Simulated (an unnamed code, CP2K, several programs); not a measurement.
Energy against volume for MgGeAs2 as one 4-atom ordering (R3m) on the zincblende lattice, at fixed shape and fractional coordinates, computed by several methods (PBE and r2SCAN, where shown, with plane waves in the unnamed code); the cell shown is that of r2SCAN. With free coordinates or axes held, a curve is too stiff, and on another method's shape its minimum isn't the method's own volume. Space group R3m (No. 160), trigonal; a = 4.136 Å, c = 20.426 Å in the conventional setting, 25.21 Å³ an atom. Around Mg lie 4 As at 2.50–2.71 Å; around Ge lie 4 As at 2.34–2.59 Å; around As lie 1 Ge at 2.34 Å and 3 Mg at 2.50 Å; around As lie 3 Ge at 2.59 Å and 1 Mg at 2.71 Å. No spin polarisation and no zero-point or thermal motion; the cell was built from a prototype and may be hypothetical. Energies count from each curve's lowest point; fits are third-order Birch-Murnaghan.

```cif
data_structure
_symmetry_space_group_name_H-M 'R3m:H'
_symmetry_Int_Tables_number 160
_cell_length_a 4.1358
_cell_length_b 4.1358
_cell_length_c 20.4259
_cell_angle_alpha 90.000
_cell_angle_beta 90.000
_cell_angle_gamma 120.000
_cell_volume 302.57
loop_
_atom_site_label
_atom_site_type_symbol
_atom_site_symmetry_multiplicity
_atom_site_Wyckoff_symbol
_atom_site_fract_x
_atom_site_fract_y
_atom_site_fract_z
_atom_site_occupancy
Mg1 Mg 3 a 0.00000 0.00000 0.00695 1
Ge1 Ge 3 a 0.33333 0.66667 0.15836 1
As1 As 3 a 0.33333 0.66667 0.04391 1
As2 As 3 a 0.66667 0.33333 0.20745 1
```

PBE, on the shape of its own relaxed cell:
```tsv
V (Å³/atom)	E (meV/atom)
24.496	16.61
25.278	4.02
26.060	0.00
26.842	3.26
27.623	12.71
```
V₀ = 26.08 Å³ an atom and B₀ = 49 GPa.

r2SCAN, on the shape of its own relaxed cell:
```tsv
V (Å³/atom)	E (meV/atom)
23.702	17.91
24.458	4.23
25.215	0.00
25.971	3.81
26.727	14.47
```
V₀ = 25.21 Å³ an atom and B₀ = 57 GPa.

light PBE (260 eV and a coarse mesh), on the shape of the cell shown:

| V (Å³/atom) | E (meV/atom) |
| --- | --- |
| 23.197 | 68.31 |
| 24.206 | 24.56 |
| 25.215 | 6.08 |
| 26.223 | 0.00 |
| 27.232 | 4.45 |
| 28.240 | 18.77 |

The points scatter about the fit by more than 0.3 meV an atom, since at so low a cutoff the number of plane waves jumps with the volume, so no fit is quoted.

Q: PBE/SZV (CP2K), on the shape of the cell shown, gives
```
V (Å³/atom)  E (meV/atom)
     22.189        129.68
     23.702         42.60
     25.215          3.54
     26.727          0.00
     28.240         22.25
```
What equilibrium volume and bulk modulus follow?

A: V₀ = 26.14 Å³ an atom and B₀ = 53 GPa.

PBE/DZVP (CP2K), on the shape of the cell shown:
```tsv
V (Å³/atom)	E (meV/atom)
22.189	159.51
23.702	63.36
25.215	14.38
26.727	0.00
28.240	11.10
```
V₀ = 26.75 Å³ an atom and B₀ = 47 GPa.

Wall time of the runs with 4 atoms in the input, where recorded: PBE single point in the unnamed code (11 runs), 0.93 to 3.4 s each; r2SCAN single point in the unnamed code (5 runs), 7.3 to 8.2 s each. They ran on 2 threads of Intel Xeon Platinum 8488C (Sapphire Rapids). Each time covers all that its run computed. The hosts were shared with other jobs. The unnamed code was a development build.
